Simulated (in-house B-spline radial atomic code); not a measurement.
**Mc⁶⁴⁺: excited configurations**

How much energy does it take to promote electrons of Mc⁶⁴⁺ to other shells? Each configuration is solved by itself and compared with the reference.

The numbers are computed with in-house B-spline radial atomic code version 1 (Dirac-Hartree-Fock, average of configuration, Fermi nucleus, basis-set limit), except any that are marked as measured or tabulated.

## 1. Starting point

* element: moscovium (Z = 115)
* charge: +64
* electrons: 51
* configuration: [Kr] 4d10 4f5
* Hamiltonian: Dirac-Coulomb
* nucleus: Fermi, rms radius 6.104 fm

Outer shells as boxes (Hund's rule):

[Kr] 4d10 4f5
```
[Kr] core
4d [↑↓][↑↓][↑↓][↑↓][↑↓]
4f [↑ ][↑ ][↑ ][↑ ][↑ ][  ][  ]
```

The boxes draw the filling by Hund's rule, which heavy ions in jj coupling don't follow; these runs average over all states of the configuration.

The configuration is taken from the isoelectronic series, and need not be the lowest at this charge.

Settings, as recorded:

```ini
Z = 115
electrons = 51.0
configuration = [Kr] 4d10 4f5
hamiltonian = dirac
method = hf
spin_polarised = False
nucleus = fermi
rms_radius = 6.103572572549927
mass_number = 290
atomic_mass = 290.196235
speed_of_light = 137.035999084
```

The reference is known from an earlier run: -47779.045956 hartree in all. Up to eight levels, counted from the top:

```
orbital  occupation  energy (eV)  <r> (bohr)
  3d5/2           6     -10113.3      0.1062
  4s1/2           2     -6568.66      0.2109
  4p1/2           2     -6317.07      0.2054
  4p3/2           4     -5314.93      0.2427
  4d3/2           4     -4926.95      0.2314
  4d5/2           6     -4760.96      0.2409
  4f5/2     2.14286     -4315.75      0.2157
  4f7/2     2.85714     -4263.76      0.2200
```

## 2. Configuration [Kr] 4d10 4f4 8d1

The settings differ from step 1 so:

```diff
@@ -2,3 +2,3 @@
 electrons = 51.0
-configuration = [Kr] 4d10 4f5
+configuration = [Kr] 4d10 4f4 8d1
 hamiltonian = dirac
```

Main fields of the result record, rounded:

```text
{
  "status": "converged",
  "scf [iteration, energy, orbital gradient]": [
    [1, -47481.2262236, 14.8],
    [2, -47654.0051339, 1.55],
    [3, -47658.1196448, 0.64],
    [4, -47658.832726, 0.265],
    [5, -47658.9766947, 0.0461],
    [6, -47658.9810879, 0.00053],
    [7, -47658.9810883, 1.35e-05],
    [8, -47658.9810883, 1.5e-07]
  ],
  "energy [hartree]": {"total": -47658.9810883, "kinetic": 71531.3596544, "nuclear": -127861.403535, "coulomb": 9225.50960347, "exact_exchange": -554.446811097},
  "breit [hartree]": {"gaunt": 95.74385, "retardation": -9.420031, "frequency_dependence": -2.859273},
  "qed [hartree]": {"uehling": -37.88804, "wichmann_kroll": 2.424513},
  "recoil [hartree]": 0.04332126,
  "orbitals [hartree, bohr; first row names the columns]": [
    ["name", "occ", "eps", "<r>"],
    ["1s1/2", 2.0, -7740.285, 0.0093169],
    ["2s1/2", 2.0, -1707.1419, 0.038151],
    ["2p1/2", 2.0, -1668.524, 0.029325],
    ["2p3/2", 4.0, -1203.1145, 0.043236],
    ["3s1/2", 2.0, -557.81866, 0.1011],
    ["3p1/2", 2.0, -538.90959, 0.093144],
    ["3p3/2", 4.0, -423.43119, 0.11713],
    ["3d3/2", 4.0, -394.15285, 0.099695],
    ["3d5/2", 6.0, -375.136, 0.10607],
    ["4s1/2", 2.0, -244.232, 0.21033],
    ["4p1/2", 2.0, -235.00892, 0.20488],
    ["4p3/2", 4.0, -197.90607, 0.24185],
    ["4d3/2", 4.0, -183.702, 0.23039],
    ["4d5/2", 6.0, -177.5401, 0.23976],
    ["4f5/2", 1.7143, -161.47134, 0.21445],
    ["4f7/2", 2.2857, -159.53379, 0.21863],
    ["8d3/2", 0.4, -37.661489, 1.2506],
    ["8d5/2", 0.6, -37.123505, 1.2694]
  ],
  "sum_r [bohr^k]": {"-1": 1113.015, "1": 8.505963, "2": 3.346871},
  "energy_minus_base [hartree]": 120.064868
}
```

Run time: 0.86 s. Hardware: 1 thread, shared host.

energy_minus_base is the energy less that of the reference run.

## 3. Run with [Kr] 4d10 4f4 7f1

The settings differ from step 2 so:

```diff
@@ -2,3 +2,3 @@
 electrons = 51.0
-configuration = [Kr] 4d10 4f4 8d1
+configuration = [Kr] 4d10 4f4 7f1
 hamiltonian = dirac
```

Results of the run:

```text
{
  "status": "converged",
  "scf [iteration, energy, orbital gradient]": [
    [1, -47490.559629, 14.8],
    [2, -47663.9539892, 1.54],
    [3, -47667.6694266, 0.643],
    [4, -47668.3238001, 0.269],
    [5, -47668.4594381, 0.0431],
    [6, -47668.4631588, 0.000507],
    [7, -47668.4631591, 1.18e-05],
    [8, -47668.4631591, 1.09e-07]
  ],
  "energy [hartree]": {"total": -47668.4631591, "kinetic": 71540.1004173, "nuclear": -127895.42794, "coulomb": 9241.39279486, "exact_exchange": -554.528431302},
  "breit [hartree]": {"gaunt": 95.73639, "retardation": -9.419473, "frequency_dependence": -2.858945},
  "qed [hartree]": {"uehling": -37.88798, "wichmann_kroll": 2.424509},
  "recoil [hartree]": 0.04332703,
  "orbitals [hartree, bohr; first row names the columns]": [
    ["name", "occ", "eps", "<r>"],
    ["1s1/2", 2.0, -7739.9883, 0.0093169],
    ["2s1/2", 2.0, -1706.8283, 0.03815],
    ["2p1/2", 2.0, -1668.2159, 0.029325],
    ["2p3/2", 4.0, -1202.7964, 0.043236],
    ["3s1/2", 2.0, -557.4828, 0.10111],
    ["3p1/2", 2.0, -538.57497, 0.093145],
    ["3p3/2", 4.0, -423.09858, 0.11713],
    ["3d3/2", 4.0, -393.81929, 0.099697],
    ["3d5/2", 6.0, -374.80201, 0.10608],
    ["4s1/2", 2.0, -243.92258, 0.21035],
    ["4p1/2", 2.0, -234.698, 0.2049],
    ["4p3/2", 4.0, -197.60735, 0.24188],
    ["4d3/2", 4.0, -183.39888, 0.23044],
    ["4d5/2", 6.0, -177.23948, 0.23981],
    ["4f5/2", 1.7143, -161.16264, 0.21448],
    ["4f7/2", 2.2857, -159.22629, 0.21866],
    ["7f5/2", 0.42857, -46.977411, 0.94551],
    ["7f7/2", 0.57143, -46.704335, 0.95179]
  ],
  "sum_r [bohr^k]": {"-1": 1113.311, "1": 8.194021, "2": 2.581597},
  "energy_minus_base [hartree]": 110.582797
}
```

Wall time 0.84 s (1 thread, shared host).

## 4. Run with [Kr] 4d9 4f5 5p1

The settings differ from step 3 so:

```diff
@@ -2,3 +2,3 @@
 electrons = 51.0
-configuration = [Kr] 4d10 4f4 7f1
+configuration = [Kr] 4d9 4f5 5p1
 hamiltonian = dirac
```

Results of the run:

```text
{
  "status": "converged",
  "scf [iteration, energy, orbital gradient]": [
    [1, -47536.8064952, 15.7],
    [2, -47713.3960854, 1.83],
    [3, -47718.0871139, 0.741],
    [4, -47718.8839477, 0.299],
    [5, -47719.0401322, 0.0583],
    [6, -47719.0454425, 0.000643],
    [7, -47719.0454431, 1.13e-05],
    [8, -47719.0454431, 9.68e-08]
  ],
  "energy [hartree]": {"total": -47719.0454431, "kinetic": 71608.3034132, "nuclear": -128089.943242, "coulomb": 9314.94528047, "exact_exchange": -552.350894741},
  "breit [hartree]": {"gaunt": 95.77499, "retardation": -9.426247, "frequency_dependence": -2.86606},
  "qed [hartree]": {"uehling": -37.89836, "wichmann_kroll": 2.425338},
  "recoil [hartree]": 0.04328321,
  "orbitals [hartree, bohr; first row names the columns]": [
    ["name", "occ", "eps", "<r>"],
    ["1s1/2", 2.0, -7738.4191, 0.009317],
    ["2s1/2", 2.0, -1705.3623, 0.038149],
    ["2p1/2", 2.0, -1666.7576, 0.029323],
    ["2p3/2", 4.0, -1201.316, 0.043231],
    ["3s1/2", 2.0, -555.82201, 0.1011],
    ["3p1/2", 2.0, -536.93998, 0.093138],
    ["3p3/2", 4.0, -421.45723, 0.11713],
    ["3d3/2", 4.0, -392.17553, 0.099811],
    ["3d5/2", 6.0, -373.14962, 0.10621],
    ["4s1/2", 2.0, -242.41683, 0.21051],
    ["4p1/2", 2.0, -233.1591, 0.20506],
    ["4p3/2", 4.0, -196.16903, 0.24224],
    ["4d3/2", 3.6, -182.05915, 0.23071],
    ["4d5/2", 5.4, -175.92414, 0.24007],
    ["4f5/2", 2.1429, -159.61978, 0.21497],
    ["4f7/2", 2.8571, -157.69505, 0.21916],
    ["5p1/2", 0.33333, -127.23629, 0.37202],
    ["5p3/2", 0.66667, -112.37017, 0.42331]
  ],
  "sum_r [bohr^k]": {"-1": 1115.002, "1": 7.640062, "2": 1.742719},
  "energy_minus_base [hartree]": 60.0005128
}
```

Run time: 0.81 s. Hardware: 1 thread, shared host.

## 5. Run with [Kr] 4d9 4f5 7p1

The settings differ from step 4 so:

```diff
@@ -2,3 +2,3 @@
 electrons = 51.0
-configuration = [Kr] 4d9 4f5 5p1
+configuration = [Kr] 4d9 4f5 7p1
 hamiltonian = dirac
```

Results of the run:

```text
{
  "status": "converged",
  "scf [iteration, energy, orbital gradient]": [
    [1, -47471.6566651, 15.7],
    [2, -47650.1768664, 1.83],
    [3, -47654.6622813, 0.745],
    [4, -47655.4326452, 0.302],
    [5, -47655.5860459, 0.0577],
    [6, -47655.5909793, 0.000595],
    [7, -47655.5909798, 1.09e-05],
    [8, -47655.5909798, 8.04e-08]
  ],
  "energy [hartree]": {"total": -47655.5909798, "kinetic": 71527.5114078, "nuclear": -127877.201939, "coulomb": 9245.4488364, "exact_exchange": -551.349285424},
  "breit [hartree]": {"gaunt": 95.63388, "retardation": -9.405493, "frequency_dependence": -2.859812},
  "qed [hartree]": {"uehling": -37.89267, "wichmann_kroll": 2.424854},
  "recoil [hartree]": 0.04328897,
  "orbitals [hartree, bohr; first row names the columns]": [
    ["name", "occ", "eps", "<r>"],
    ["1s1/2", 2.0, -7740.1948, 0.0093169],
    ["2s1/2", 2.0, -1706.9652, 0.038147],
    ["2p1/2", 2.0, -1668.3904, 0.029322],
    ["2p3/2", 4.0, -1202.8916, 0.043228],
    ["3s1/2", 2.0, -557.25136, 0.10109],
    ["3p1/2", 2.0, -538.37944, 0.093125],
    ["3p3/2", 4.0, -422.85252, 0.11711],
    ["3d3/2", 4.0, -393.61124, 0.099784],
    ["3d5/2", 6.0, -374.57297, 0.10618],
    ["4s1/2", 2.0, -243.64491, 0.2104],
    ["4p1/2", 2.0, -234.38843, 0.20495],
    ["4p3/2", 4.0, -197.34025, 0.242],
    ["4d3/2", 3.6, -183.26644, 0.23043],
    ["4d5/2", 5.4, -177.11864, 0.23978],
    ["4f5/2", 2.1429, -160.85916, 0.21467],
    ["4f7/2", 2.8571, -158.92923, 0.21886],
    ["7p1/2", 0.33333, -56.869923, 0.84463],
    ["7p3/2", 0.66667, -52.355771, 0.91856]
  ],
  "sum_r [bohr^k]": {"-1": 1113.152, "1": 8.121893, "2": 2.447918},
  "energy_minus_base [hartree]": 123.454976
}
```

Run time: 0.86 s. Hardware: 1 thread, shared host.

## 6. Configuration [Kr] 4d10 4f4 8p1

The settings differ from step 5 so:

```diff
@@ -2,3 +2,3 @@
 electrons = 51.0
-configuration = [Kr] 4d9 4f5 7p1
+configuration = [Kr] 4d10 4f4 8p1
 hamiltonian = dirac
```

Results of the run:

```text
{
  "status": "converged",
  "scf [iteration, energy, orbital gradient]": [
    [1, -47483.8690272, 14.9],
    [2, -47656.8486654, 1.58],
    [3, -47660.8291147, 0.656],
    [4, -47661.5225832, 0.273],
    [5, -47661.6638435, 0.0454],
    [6, -47661.6680019, 0.000507],
    [7, -47661.6680023, 1.32e-05],
    [8, -47661.6680023, 7.94e-08]
  ],
  "energy [hartree]": {"total": -47661.6680023, "kinetic": 71538.2593694, "nuclear": -127872.601694, "coulomb": 9227.14798172, "exact_exchange": -554.47365913},
  "breit [hartree]": {"gaunt": 95.76174, "retardation": -9.42207, "frequency_dependence": -2.861201},
  "qed [hartree]": {"uehling": -37.89001, "wichmann_kroll": 2.424671},
  "recoil [hartree]": 0.04332091,
  "orbitals [hartree, bohr; first row names the columns]": [
    ["name", "occ", "eps", "<r>"],
    ["1s1/2", 2.0, -7740.2115, 0.0093169],
    ["2s1/2", 2.0, -1707.1072, 0.038151],
    ["2p1/2", 2.0, -1668.484, 0.029325],
    ["2p3/2", 4.0, -1203.0836, 0.043236],
    ["3s1/2", 2.0, -557.79113, 0.1011],
    ["3p1/2", 2.0, -538.88316, 0.093143],
    ["3p3/2", 4.0, -423.4036, 0.11712],
    ["3d3/2", 4.0, -394.12434, 0.099695],
    ["3d5/2", 6.0, -375.10725, 0.10607],
    ["4s1/2", 2.0, -244.20264, 0.21033],
    ["4p1/2", 2.0, -234.97983, 0.20487],
    ["4p3/2", 4.0, -197.87683, 0.24184],
    ["4d3/2", 4.0, -183.66937, 0.23039],
    ["4d5/2", 6.0, -177.50744, 0.23976],
    ["4f5/2", 1.7143, -161.43967, 0.21445],
    ["4f7/2", 2.2857, -159.502, 0.21862],
    ["8p1/2", 0.33333, -41.946191, 1.149],
    ["8p3/2", 0.66667, -39.065289, 1.2348]
  ],
  "sum_r [bohr^k]": {"-1": 1113.112, "1": 8.450196, "2": 3.188408},
  "energy_minus_base [hartree]": 117.377954
}
```

It took 0.83 s on 1 thread, shared host.

## 7. All configurations in order

| net move | configuration | energy above the reference (eV) | largest <r> (bohr) |
| --- | --- | --- | --- |
| 4d → 5p | [Kr] 4d9 4f5 5p1 | 1632.70 | 0.423 |
| 4f → 7f | [Kr] 4d10 4f4 7f1 | 3009.11 | 0.952 |
| 4f → 8p | [Kr] 4d10 4f4 8p1 | 3194.02 | 1.23 |
| 4f → 8d | [Kr] 4d10 4f4 8d1 | 3267.13 | 1.27 |
| 4d → 7p | [Kr] 4d9 4f5 7p1 | 3359.38 | 0.919 |

Quantum defects of the promoted electron, δ = n − ζ/√(−2ε) with ζ = 65 and ε its orbital energy in hartree:

| promotion | δ |
| --- | --- |
| 4d → 5p | 0.757 |
| 4f → 7f | 0.283 |
| 4f → 8p | 0.735 |
| 4f → 8d | 0.478 |
| 4d → 7p | 0.737 |

At the bottom stands 4d → 5p (1632.70 eV), at the top 4d → 7p (3359.38 eV). Of those tabulated, the defect is largest for 5p (0.76) and least for 7f (0.28); at this charge much of the defect is relativistic. Two partly filled shells share a symmetry and can mix in the average, which may lower the energy, for: 4f → 7f. These are averages over configurations, without correlation, not spectroscopic levels.
